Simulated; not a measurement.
**Li3LaTe: a trial structure relaxed**

Where does this trial cell of Li3LaTe go when cell and atoms are let free?

Computed with an electronic-structure code (DFT PBE, scalar-relativistic, plane waves, PAW, unless a step's input says otherwise).

## (1) The structure to begin with

The structure is cubic, space group Pm-3m (No. 221). Conventional cell: a = 4.528 Å, b = 4.528 Å, c = 4.528 Å, α = 90.00°, β = 90.00°, γ = 90.00°. Li (site symmetry 4/mmm) is surrounded by 2 La at 2.26 Å and 8 Li at 3.20 Å and 4 Te at 3.20 Å. La (site symmetry m-3m) is surrounded by 6 Li at 2.26 Å. Around Te (site symmetry m-3m) lie 12 Li at 3.20 Å.

Structure file:

```
CELL_PARAMETERS angstrom
4.52844 0.00000 0.00000
0.00000 4.52844 0.00000
0.00000 0.00000 4.52844
ATOMIC_POSITIONS crystal
Li 0.00000 0.50000 0.50000
Li 0.50000 0.00000 0.50000
Li 0.50000 0.50000 0.00000
La 0.50000 0.50000 0.50000
Te 0.00000 0.00000 0.00000
```

Recipe of the guess: species swapped into a database cell of Mn3AgN (Pm-3m, No. 221), with Li on the Mn sites, Te on the Ag sites and La on the N sites. The dimensions are guesses.

## (2) The guess as it stands, on a coarse mesh

Input file input.yaml:

```yaml
crystal:
  lattice:
    - [4.52844377, 0.0, 0.0]
    - [0.0, 4.52844377, 0.0]
    - [0.0, 0.0, 4.52844377]
  atoms:
    - { symbol: Li, position: [0.0, 0.5, 0.5] }
    - { symbol: Li, position: [0.5, 0.0, 0.5] }
    - { symbol: Li, position: [0.5, 0.5, 0.0] }
    - { symbol: La, position: [0.5, 0.5, 0.5] }
    - { symbol: Te, position: [0.0, 0.0, 0.0] }
basis:
  ecutwfc: 420
kpoints:
  mp_grid: { grid: [4, 4, 4] }
hamiltonian:
  xc: pbe
scf:
  occupations: { method: gaussian, width: 0.1 }
  lower_state_search: "off"
output:
  forces: true
  stress: true
  eigenvalues: true
```

Launch:

```
> dft run input.yaml --threads 1 --pin off --max-ram 2560MiB --backend cpu --events-out ev --progress --plain --runs-dir out
```

Log, cut to the lines that bear on the results:

```text
Warning: RAYON_NUM_THREADS=1 ignored (pool sized by the plan → 1); use --threads N
[...]
Pseudopotentials: kind: paw
Pseudopotential: Li, paw, valence charge 3, recommended cutoff 420 eV (normal), Li.paw
Pseudopotential: La, paw, valence charge 11, recommended cutoff 420 eV (normal), La.paw
Pseudopotential: Te, paw, valence charge 16, recommended cutoff 420 eV (normal), Te.paw
Functional definition: PBE
[...]
Crystal: 5 atoms, lattice volume = 92.864 Å³
Basis set: ecut = 420 eV, 1839 PW (Γ), exchange–correlation on 64×64×64 points (8 copies of the dense FFT grid, shifted against one another)
Bands: 23, of which v1, the nominal top of the filled ones, is band 18 counted from 1 (17 counted from 0)
Symmetry: 48 space group operations
Space group: Pm-3m (ITA 221), of the structure as read, at distance tolerance 4.5e-5 Å
k-points: 10 of 64
[...]
SCF iter   1: F=—  HF=-13837.593671 eV  |F-HF|=—  |Δ(HF+E_count)|=         —  Δρ=2.06e-2  dr2=6.39e-1  ethr=1.77e-3  ⟨swp⟩=6.0  Hψ=1007  notcnv=0
[...]
SCF iter   9: F=-13837.415141 eV  HF=-13837.415141 eV  |F-HF|=3.42e-9  |Δ(HF+E_count)|=   1.75e-8  Δρ=1.96e-6  dr2=5.72e-9  ethr=2.78e-10  ⟨swp⟩=7.4  Hψ=1069  notcnv=0
[...]
SCF converged after 9 iterations
Free energy (F): -13837.415141 eV
[...]
E sigma→0 (E₀):  -13837.399477 eV
Entropy (-TS):   -0.031328 eV (-6.266 meV/atom)
Fermi energy:    9.845516 eV
[...]
--- Forces (eV/Å), atoms counted from 1 ---
  atom   1  Li     0.00000000    -0.00000000    -0.00000000
  atom   2  Li     0.00000000    -0.00000000    -0.00000000
  atom   3  Li     0.00000000    -0.00000000     0.00000000
  atom   4  La    -0.00000000    -0.00000000     0.00000000
  atom   5  Te    -0.00000000     0.00000000    -0.00000000
[...]
--- Stress (GPa, compression-positive) ---
       13.533050      -0.000000       0.000000
        0.000000      13.533050      -0.000000
        0.000000      -0.000000      13.533050
  P = ⅓ Tr σ = 13.5330 GPa (135.330 kbar)
--- Band table (eV; the first three rows and the last of 10) ---
  k-point 0: bands = ["-38.4514", "-38.4211", "-38.4211", "-27.8171", "-27.8171", "-27.8153", "-27.8153", "-27.8153", "-23.6791", "-7.8855", "-7.8855", "-7.8855", "-2.0829", "7.0297", "7.0297", "7.0297", "9.4941", "9.4989", "9.4989", "10.7617", "10.7617", "10.7617", "10.8286"]
[...]
```

Run time: 2.1 s. Hardware: 1 thread of AMD EPYC 7R43 (Zen 3), shared host; peak memory 0.42 GiB.

Read-out: pressure 13.5 GPa, largest force 0.00 eV/Å, gap on this mesh none (metal). A cheap, loose relaxation comes first.

## (3) A loose first relaxation

Changes to input.yaml since step 2:

```diff
@@ -24 +24,6 @@
   eigenvalues: true
+relax:
+  adjacent_minimum: "off"
+  f_tol: 0.04
+  max_steps: 70
+  cell: { stress_tol: 0.4 }
```

Launch:

```
> dft run input.yaml --threads 1 --pin off --max-ram 2560MiB --backend cpu --events-out ev --progress --plain --runs-dir out
```

Log:

```text
Warning: RAYON_NUM_THREADS=1 ignored (pool sized by the plan → 1); use --threads N
Engine: dft, x86_64-unknown-linux-gnu
[... 5 set-up lines as earlier in the session ...]
  parameter kappa = 0.804
  parameter beta = 0.06672455060314922
  exchange = pbe_x(kappa = kappa, mu = beta*pi^2/3)
  correlation = pbe_c(beta = beta)
Crystal: 5 atoms, lattice volume = 92.864 Å³
Basis set: ecut = 420 eV, 1839 PW (Γ), exchange–correlation on 64×64×64 points (8 copies of the dense FFT grid, shifted against one another)
Bands: 23, of which v1, the nominal top of the filled ones, is band 18 counted from 1 (17 counted from 0)
[... 2 set-up lines as earlier in the session ...]
k-points: 10 of 64
Non-local potential: Li, projectors of the file, l = 0: 3, l = 1: 2, l = 2: 1
Non-local potential: La, projectors of the file, l = 0: 3, l = 1: 2, l = 2: 2, l = 3: 3
Non-local potential: Te, projectors of the file, l = 0: 2, l = 1: 2, l = 2: 2, l = 3: 2
PAW form: soft (Blöchl's): semilocal exchange-correlation on the pseudo side does not see the compensation charge
PAW one-centre angular grid: Li, 110 points (default); XC on 64 Gauss nodes
PAW one-centre angular grid: La, 590 points (default); XC on 64 Gauss nodes
PAW one-centre angular grid: Te, 590 points (default); XC on 64 Gauss nodes
Initial density: superposition of atomic densities (neutral atoms: chi_scale 0, normalization atom), corrected by the library's trained network
Initial wavefunctions: pseudopotential atomic-orbital guess
Functional: x = pbe(κ = 0.804, μ = 0.2195149727645171), c = pbe(β = 0.06672455060314922)
SCF iter   1: F=—  HF=-13837.593671 eV  |F-HF|=—  |Δ(HF+E_count)|=         —  Δρ=2.06e-2  dr2=6.39e-1  ethr=1.77e-3  ⟨swp⟩=6.0  Hψ=1007  notcnv=0
preconditioner: auto → Kerker (q_TF=auto, 2.330 Å⁻¹)  [metal: Δε(μ)=0.052 eV  Ē_g=4.824 eV  σ=0.100 eV  W_gap=0.29  n_scr=18 (ndim 8)  ℏωp=13.3 eV  f_vac=0.000  D(μ)=6.18/eV (n_scr^D=80)]
SCF iter   2: F=—  HF=-13837.472023 eV  |F-HF|=—  |Δ(HF+E_count)|=   1.22e-1  Δρ=1.07e-2  dr2=2.09e-1  ethr=1.77e-3  ⟨swp⟩=2.4  Hψ=353  notcnv=0
SCF iter   3: F=—  HF=-13837.416615 eV  |F-HF|=—  |Δ(HF+E_count)|=   5.54e-2  Δρ=2.00e-3  dr2=5.51e-3  ethr=5.79e-4  ⟨swp⟩=2.3  Hψ=338  notcnv=0
SCF iter   4: F=—  HF=-13837.415539 eV  |F-HF|=—  |Δ(HF+E_count)|=   1.08e-3  Δρ=9.67e-4  dr2=9.45e-4  ethr=1.53e-5  ⟨swp⟩=2.0  Hψ=419  notcnv=0
SCF iter   5: F=—  HF=-13837.415524 eV  |F-HF|=—  |Δ(HF+E_count)|=   1.46e-5  Δρ=1.90e-4  dr2=4.95e-5  ethr=2.63e-6  ⟨swp⟩=1.9  Hψ=394  notcnv=0
SCF iter   6: F=—  HF=-13837.415144 eV  |F-HF|=—  |Δ(HF+E_count)|=   3.81e-4  Δρ=9.96e-5  dr2=1.17e-5  ethr=1.37e-7  ⟨swp⟩=2.0  Hψ=336  notcnv=0
SCF iter   7: F=—  HF=-13837.415141 eV  |F-HF|=—  |Δ(HF+E_count)|=   2.30e-6  Δρ=3.50e-5  dr2=1.34e-6  ethr=3.26e-8  ⟨swp⟩=2.9  Hψ=391  notcnv=0
SCF iter   8: F=—  HF=-13837.415141 eV  |F-HF|=—  |Δ(HF+E_count)|=   5.54e-8  Δρ=1.03e-5  dr2=1.27e-7  ethr=3.73e-9  ⟨swp⟩=2.0  Hψ=337  notcnv=0
SCF iter   9: F=-13837.415141 eV  HF=-13837.415141 eV  |F-HF|=3.42e-9  |Δ(HF+E_count)|=   1.75e-8  Δρ=1.96e-6  dr2=5.72e-9  ethr=2.78e-10  ⟨swp⟩=7.4  Hψ=1069  notcnv=0
SCF 1 converged in 9 iterations: F = -13837.415141 eV  dr2 = 5.72e-9
relax step   1: F+E_penalty+E_count = -13837.41514127 eV  Δ(F+E_penalty+E_count) = +0.000e0 eV  max|allowed force component| = 1.544e-29 eV/Å  Δτ_max = 0.0000 Å  P = +13.533 GPa  Ω = 92.864 Å³  (9 SCF iters, dr2 threshold 1.00e-7 eV, accepted)
Crystal: 5 atoms, lattice volume = 107.118 Å³
Basis set: ecut = 420 eV, 2103 PW (Γ), exchange–correlation on 64×64×64 points (8 copies of the dense FFT grid, shifted against one another)
Initial density: handed on by an earlier stage of this run
Initial wavefunctions: those handed on with the density
iter 1 solved again at ethr=2.90e-3 eV; its pass at ethr=3.10e-3 eV (dr2=1.04e0 eV) is discarded
SCF iter   1: F=—  HF=-13838.563795 eV  |F-HF|=—  |Δ(HF+E_count)|=         —  Δρ=1.49e-2  dr2=1.06e0  ethr=2.90e-3  ⟨swp⟩=1.0  Hψ=1666  notcnv=0
preconditioner: auto → Kerker (q_TF=auto, 2.275 Å⁻¹)  [metal: Δε(μ)=0.086 eV  Ē_g=4.660 eV  σ=0.100 eV  W_gap=0.41  n_scr=18 (ndim 8)  ℏωp=12.4 eV  f_vac=0.000  D(μ)=10.74/eV (n_scr^D=146)]
SCF iter   2: F=—  HF=-13838.374802 eV  |F-HF|=—  |Δ(HF+E_count)|=   1.89e-1  Δρ=7.73e-3  dr2=2.50e-1  ethr=2.90e-3  ⟨swp⟩=3.1  Hψ=369  notcnv=0
SCF iter   3: F=—  HF=-13838.320901 eV  |F-HF|=—  |Δ(HF+E_count)|=   5.39e-2  Δρ=2.42e-3  dr2=6.80e-3  ethr=6.96e-4  ⟨swp⟩=2.8  Hψ=395  notcnv=0
SCF iter   4: F=—  HF=-13838.321821 eV  |F-HF|=—  |Δ(HF+E_count)|=   9.21e-4  Δρ=9.72e-4  dr2=8.43e-4  ethr=1.89e-5  ⟨swp⟩=2.0  Hψ=311  notcnv=0
SCF iter   5: F=—  HF=-13838.322140 eV  |F-HF|=—  |Δ(HF+E_count)|=   3.18e-4  Δρ=2.05e-4  dr2=4.90e-5  ethr=2.34e-6  ⟨swp⟩=2.0  Hψ=370  notcnv=0
SCF iter   6: F=—  HF=-13838.321848 eV  |F-HF|=—  |Δ(HF+E_count)|=   2.91e-4  Δρ=8.79e-5  dr2=7.36e-6  ethr=1.36e-7  ⟨swp⟩=2.1  Hψ=398  notcnv=0
SCF iter   7: F=—  HF=-13838.321851 eV  |F-HF|=—  |Δ(HF+E_count)|=   2.62e-6  Δρ=2.05e-5  dr2=5.15e-7  ethr=2.04e-8  ⟨swp⟩=2.0  Hψ=382  notcnv=0
SCF iter   8: F=-13838.321851 eV  HF=-13838.321851 eV  |F-HF|=3.02e-8  |Δ(HF+E_count)|=   1.00e-7  Δρ=5.31e-6  dr2=5.21e-8  ethr=1.39e-9  ⟨swp⟩=7.9  Hψ=1295  notcnv=0
SCF 2 converged in 8 iterations: F = -13838.321851 eV  dr2 = 5.21e-8
relax step   2: F+E_penalty+E_count = -13838.32185115 eV  Δ(F+E_penalty+E_count) = -9.067e-1 eV  max|allowed force component| = 2.534e-30 eV/Å  Δτ_max = 0.0000 Å  P = +7.865 GPa  Ω = 107.118 Å³  energy of the carried Pulay correction = -1.066e-3 eV  (8 SCF iters, dr2 threshold 5.00e-7 eV, accepted)
Crystal: 5 atoms, lattice volume = 122.761 Å³
Basis set: ecut = 420 eV, 2373 PW (Γ), exchange–correlation on 64×64×64 points (8 copies of the dense FFT grid, shifted against one another)
iter 1 solved again at ethr=3.04e-3 eV; its pass at ethr=3.10e-3 eV (dr2=1.09e0 eV) is discarded
SCF iter   1: F=—  HF=-13839.153827 eV  |F-HF|=—  |Δ(HF+E_count)|=         —  Δρ=1.38e-2  dr2=1.11e0  ethr=3.04e-3  ⟨swp⟩=1.1  Hψ=1759  notcnv=0
preconditioner: auto → Kerker (q_TF=auto, 2.224 Å⁻¹)  [metal: Δε(μ)=0.042 eV  Ē_g=2.851 eV  σ=0.100 eV  W_gap=0.23  n_scr=26 (ndim 8)  ℏωp=10.6 eV  f_vac=0.000  D(μ)=9.27/eV (n_scr^D=92)]
SCF iter   2: F=—  HF=-13838.963147 eV  |F-HF|=—  |Δ(HF+E_count)|=   1.91e-1  Δρ=6.84e-3  dr2=2.52e-1  ethr=3.04e-3  ⟨swp⟩=3.1  Hψ=375  notcnv=0
SCF iter   3: F=—  HF=-13838.911854 eV  |F-HF|=—  |Δ(HF+E_count)|=   5.13e-2  Δρ=1.87e-3  dr2=6.21e-3  ethr=6.99e-4  ⟨swp⟩=2.6  Hψ=378  notcnv=0
SCF iter   4: F=—  HF=-13838.912734 eV  |F-HF|=—  |Δ(HF+E_count)|=   8.80e-4  Δρ=7.15e-4  dr2=7.82e-4  ethr=1.72e-5  ⟨swp⟩=2.5  Hψ=419  notcnv=0
SCF iter   5: F=—  HF=-13838.912877 eV  |F-HF|=—  |Δ(HF+E_count)|=   1.44e-4  Δρ=1.75e-4  dr2=5.86e-5  ethr=2.17e-6  ⟨swp⟩=2.1  Hψ=406  notcnv=0
SCF iter   6: F=—  HF=-13838.912877 eV  |F-HF|=—  |Δ(HF+E_count)|=   2.13e-7  Δρ=7.59e-5  dr2=6.99e-6  ethr=1.63e-7  ⟨swp⟩=2.3  Hψ=417  notcnv=0
SCF iter   7: F=-13838.912883 eV  HF=-13838.912882 eV  |F-HF|=1.72e-7  |Δ(HF+E_count)|=   5.19e-6  Δρ=1.61e-5  dr2=3.76e-7  ethr=1.39e-9  ⟨swp⟩=7.5  Hψ=1468  notcnv=0
SCF 3 converged in 7 iterations: F = -13838.912883 eV  dr2 = 3.76e-7
relax step   3: F+E_penalty+E_count = -13838.91288260 eV  Δ(F+E_penalty+E_count) = -5.910e-1 eV  max|allowed force component| = 2.787e-30 eV/Å  Δτ_max = 0.0000 Å  P = +4.283 GPa  Ω = 122.761 Å³  energy of the carried Pulay correction = -2.075e-3 eV  (7 SCF iters, dr2 threshold 5.00e-7 eV, accepted)
[... 12 lines left out ...]
relax step   4: F+E_penalty+E_count = -13839.20324083 eV  Δ(F+E_penalty+E_count) = -2.904e-1 eV  max|allowed force component| = 4.092e-30 eV/Å  Δτ_max = 0.0000 Å  P = +1.445 GPa  Ω = 139.857 Å³  energy of the carried Pulay correction = -3.025e-3 eV  (8 SCF iters, dr2 threshold 5.00e-7 eV, accepted)
[... 12 lines left out ...]
relax step   5: F+E_penalty+E_count = -13839.25510443 eV  Δ(F+E_penalty+E_count) = -5.186e-2 eV  max|allowed force component| = 2.265e-30 eV/Å  Δτ_max = 0.0000 Å  P = +0.137 GPa  Ω = 150.512 Å³  energy of the carried Pulay correction = -3.552e-3 eV  (7 SCF iters, dr2 threshold 5.00e-7 eV, accepted)
[... 12 lines left out ...]
relax step   6: F+E_penalty+E_count = -13839.33839350 eV  Δ(F+E_penalty+E_count) = -8.329e-2 eV  max|allowed force component| = 3.198e-30 eV/Å  Δτ_max = 0.0000 Å  P = +1.104 GPa  Ω = 150.512 Å³  stress off target by 1.10e0 GPa  SCF on the basis re-selected at this cell (its energy is not comparable with the rows above)  (7 SCF iters)
[... 13 lines left out ...]
relax step   7: F+E_penalty+E_count = -13839.39284141 eV  Δ(F+E_penalty+E_count) = -5.445e-2 eV  max|allowed force component| = 3.831e-30 eV/Å  Δτ_max = 0.0000 Å  P = +0.545 GPa  Ω = 161.627 Å³  energy of the carried Pulay correction = -5.552e-4 eV  (7 SCF iters, dr2 threshold 5.00e-7 eV, accepted)
[... 13 lines left out ...]
relax step   8: F+E_penalty+E_count = -13839.42181596 eV  Δ(F+E_penalty+E_count) = -2.897e-2 eV  max|allowed force component| = 5.755e-30 eV/Å  Δτ_max = 0.0000 Å  P = +0.240 GPa  Ω = 174.135 Å³  energy of the carried Pulay correction = -1.492e-3 eV  (8 SCF iters, dr2 threshold 5.00e-7 eV, accepted)
[... 15 lines left out ...]
relax step   9: F+E_penalty+E_count = -13839.42693967 eV  Δ(F+E_penalty+E_count) = -5.124e-3 eV  max|allowed force component| = 9.785e-30 eV/Å  Δτ_max = 0.0000 Å  P = -0.084 GPa  Ω = 185.388 Å³  energy of the carried Pulay correction = -2.406e-3 eV  (10 SCF iters, accepted)
Basis set: ecut = 420 eV, 3695 PW (Γ), exchange–correlation on 80×80×80 points (8 copies of the dense FFT grid, shifted against one another)
iter 1 solved again at ethr=1.63e-7 eV; its pass at ethr=3.10e-3 eV (dr2=5.88e-5 eV) is discarded
SCF iter   1: F=—  HF=-13839.424201 eV  |F-HF|=—  |Δ(HF+E_count)|=         —  Δρ=3.74e-4  dr2=1.53e-5  ethr=1.63e-7  ⟨swp⟩=5.9  Hψ=1766  notcnv=0
preconditioner: auto → Kerker (q_TF=auto, 2.076 Å⁻¹)  [metal: Δε(μ)=0.062 eV  Ē_g=1.607 eV  σ=0.100 eV  W_gap=0.34  n_scr=26 (ndim 8)  ℏωp=8.6 eV  f_vac=0.000  D(μ)=14.06/eV (n_scr^D=170)]
SCF iter   2: F=—  HF=-13839.427829 eV  |F-HF|=—  |Δ(HF+E_count)|=   3.63e-3  Δρ=1.89e-4  dr2=1.91e-6  ethr=4.26e-8  ⟨swp⟩=2.1  Hψ=417  notcnv=0
SCF iter   3: F=—  HF=-13839.428928 eV  |F-HF|=—  |Δ(HF+E_count)|=   1.10e-3  Δρ=4.25e-5  dr2=5.62e-7  ethr=5.29e-9  ⟨swp⟩=2.5  Hψ=433  notcnv=0
SCF iter   4: F=—  HF=-13839.428979 eV  |F-HF|=—  |Δ(HF+E_count)|=   5.15e-5  Δρ=9.29e-6  dr2=1.73e-7  ethr=1.56e-9  ⟨swp⟩=2.0  Hψ=416  notcnv=0
SCF iter   5: F=—  HF=-13839.428981 eV  |F-HF|=—  |Δ(HF+E_count)|=   1.58e-6  Δρ=2.39e-6  dr2=3.12e-8  ethr=4.81e-10  ⟨swp⟩=2.0  Hψ=281  notcnv=0
SCF iter   6: F=—  HF=-13839.428981 eV  |F-HF|=—  |Δ(HF+E_count)|=   1.19e-8  Δρ=9.80e-7  dr2=4.68e-9  ethr=8.66e-11  ⟨swp⟩=2.1  Hψ=276  notcnv=0
SCF iter   7: F=-13839.428981 eV  HF=-13839.428981 eV  |F-HF|=1.11e-10  |Δ(HF+E_count)|=   1.74e-9  Δρ=3.34e-7  dr2=4.88e-10  ethr=8.89e-12  ⟨swp⟩=5.7  Hψ=861  notcnv=0
SCF 10 converged in 7 iterations: F = -13839.428981 eV  dr2 = 4.88e-10
relax step  10: F+E_penalty+E_count = -13839.42898065 eV  Δ(F+E_penalty+E_count) = -2.041e-3 eV  max|allowed force component| = 1.425e-29 eV/Å  Δτ_max = 0.0000 Å  P = -0.070 GPa  Ω = 185.388 Å³  stress off target by 7.02e-2 GPa  SCF on the basis re-selected at this cell (its energy is not comparable with the rows above)  (7 SCF iters)
basis re-selected at this cell: Δ(F+E_penalty+E_count) = -2.041e-3 eV, ΔP = +0.014 GPa vs the last step (what re-selecting the basis moved, of the pressure what is left beyond the Pulay correction that the steps carried, after the strain that the cell walked since its last selection, with what the two solves' SCF thresholds leave and, on support functions, any second-order correction that the steps lacked; it is no measure of the basis error at this ecutwfc). The dense FFT grid was sized anew with the basis: this SCF ran on 40×40×40 points, the steps before it on 36×36×36, so part of this shift can come from that change (see relax.cell in the input reference). This SCF's stress stands 7.02e-2 GPa from its target on what of the cell is left free (relax.cell.stress_tol is 4.00e-1 GPa) and its largest allowed force component is 1.43e-29 eV/Å (relax.f_tol is 4.00e-2 eV/Å): within both
SCF converged after 7 iterations
Free energy (F): -13839.428981 eV
Harris-Foulkes:  -13839.428981 eV  (|F-HF|=1.11e-10)
Internal energy: -13839.358877 eV  (E = F + TS)
E sigma→0 (E₀):  -13839.393929 eV
Entropy (-TS):   -0.070104 eV (-14.021 meV/atom)
Fermi energy:    3.166765 eV
--- Per-component energies (eV) ---
  E_band       = -740.274510
  E_kinetic    = 434.064969
  E_local      = -2801.764650  (includes V_loc(G=0)·N_el)
  E_nonlocal   = -316.811715
  E_hartree    = 1354.358637
  E_xc         = -289.892030
  E_vxc        = -285.201950  (∫ρ·V_xc dr)
  E_paw        = -10139.969652  (= ΣΔE_a)
  E_vpaw       = -479.278070  (= ΣTr[D̂ρ^β])
  E_aug_tail   = -0.000090  (compensation charges beyond the density's cutoff)
  E_ewald      = -2079.344346
  E_smearing   = -0.070104  (= −TS)
  E_closure    = 0.000000  (closes the sum)
  Σ components = -13839.428981   (vs F -13839.428981, Δ=0.00e0)
--- Forces (eV/Å), atoms counted from 1 ---
  atom   1  Li    -0.00000000     0.00000000    -0.00000000
  atom   2  Li    -0.00000000    -0.00000000    -0.00000000
  atom   3  Li     0.00000000     0.00000000    -0.00000000
  atom   4  La    -0.00000000    -0.00000000     0.00000000
  atom   5  Te    -0.00000000    -0.00000000     0.00000000
  max |Σ_I F_I| component: 1.29e-29 eV/Å
--- Stress (GPa, compression-positive) ---
       -0.070181      -0.000000       0.000000
       -0.000000      -0.070181       0.000000
        0.000000       0.000000      -0.070181
  P = ⅓ Tr σ = -0.0702 GPa (-0.702 kbar)
--- Band table (eV; the first three rows and the last of 10) ---
  k-point 0: bands = ["-44.3358", "-44.3350", "-44.3350", "-33.2330", "-33.2330", "-33.2321", "-33.2321", "-33.2321", "-30.7214", "-14.4447", "-14.4447", "-14.4447", "-6.8686", "1.4525", "1.8175", "1.8175", "1.8175", "2.9056", "2.9056", "3.7493", "3.7493", "3.7493", "3.7504"]
  k-point 1: bands = ["-44.3357", "-44.3351", "-44.3350", "-33.2330", "-33.2330", "-33.2321", "-33.2321", "-33.2321", "-30.7218", "-14.4442", "-14.4442", "-14.4394", "-6.8539", "0.8679", "1.8207", "1.8207", "2.4262", "2.9826", "3.2019", "3.7290", "3.7299", "3.7299", "3.7521"]
  k-point 2: bands = ["-44.3356", "-44.3352", "-44.3350", "-33.2330", "-33.2330", "-33.2321", "-33.2321", "-33.2321", "-30.7222", "-14.4437", "-14.4437", "-14.4342", "-6.8391", "0.5574", "1.8193", "1.8193", "3.0736", "3.2462", "3.4012", "3.6996", "3.7223", "3.7223", "3.7300"]
  k-point 9: bands = ["-44.3352", "-44.3352", "-44.3352", "-33.2330", "-33.2330", "-33.2321", "-33.2321", "-33.2321", "-30.7238", "-14.4321", "-14.4321", "-14.4321", "-6.7922", "1.0647", "1.0647", "1.0647", "3.0351", "3.2738", "3.2738", "3.7578", "3.7578", "3.7578", "3.8185"]
--- Relaxed structure (8 steps of the walk, 8 accepted, 2 SCFs on fresh bases) ---
  F+E_penalty+E_count = -13839.42898065 eV   max|allowed force component| = 1.425e-29 eV/Å   (the final SCF, on the basis selected at the relaxed cell)
  cell:  # Å, volume = 185.3883 Å³
    - [5.702002971478972, -1.296792829220739e-32, 1.5407439555097887e-33]
    - [-1.0143231040439442e-32, 5.702002971478972, 3.851859888774472e-34]
    - [4.622231866529366e-33, 5.135813185032629e-34, 5.702002971478972]
  atoms:
    - { symbol: Li, position: [4.651677228343396e-37, 0.49999999999999994, 0.49999999999999994] }
    - { symbol: Li, position: [0.49999999999999994, -5.980727865498411e-37, 0.49999999999999994] }
    - { symbol: Li, position: [0.49999999999999994, 0.49999999999999994, 1.3290506368356198e-37] }
    - { symbol: La, position: [0.49999999999999994, 0.49999999999999994, 0.49999999999999994] }
    - { symbol: Te, position: [-2.6913275395285286e-36, 2.879609712848819e-37, -8.638829139346593e-37] }
```

Run time: 27 s. Hardware: 1 thread of AMD EPYC 7R43 (Zen 3), shared host; peak memory 0.5 GiB.

Relaxation path:

```
step  energy from step 1 (eV/cell)  largest force component (eV/Å)  pressure (GPa)  volume (Å³)
   1                        0.0000                          0.0000           13.53        92.86
   2                       -0.9067                          0.0000            7.86       107.12
   3                       -1.4977                          0.0000            4.28       122.76
   4                       -1.7881                          0.0000            1.45       139.86
   5                       -1.8400                          0.0000            0.14       150.51
   6                       -1.9233                          0.0000            1.10       150.51
   7                       -1.9777                          0.0000            0.54       161.63
   8                       -2.0067                          0.0000            0.24       174.14
   9                       -2.0118                          0.0000           -0.08       185.39
  10                       -2.0138                          0.0000           -0.07       185.39
```

Step 1 is the start. Steps 6, 10 each repeat the geometry before them on a plane-wave basis chosen anew, so the energy can jump there without any move.

|  | before | after | change |
| --- | --- | --- | --- |
| a (Å) | 4.528 | 5.702 | +25.9 % |
| b (Å) | 4.528 | 5.702 | +25.9 % |
| c (Å) | 4.528 | 5.702 | +25.9 % |
| volume (Å³/atom) | 18.57 | 37.08 | +99.6 % |
| shortest distance (Å) | 2.264 | 2.851 | +25.9 % |
| space group (0.01 Å) | Pm-3m | Pm-3m | same |

Forces and stress were held to the start's 48 operations: a distortion of lower symmetry was not tested.

(Part 1 of 2 ends here.)
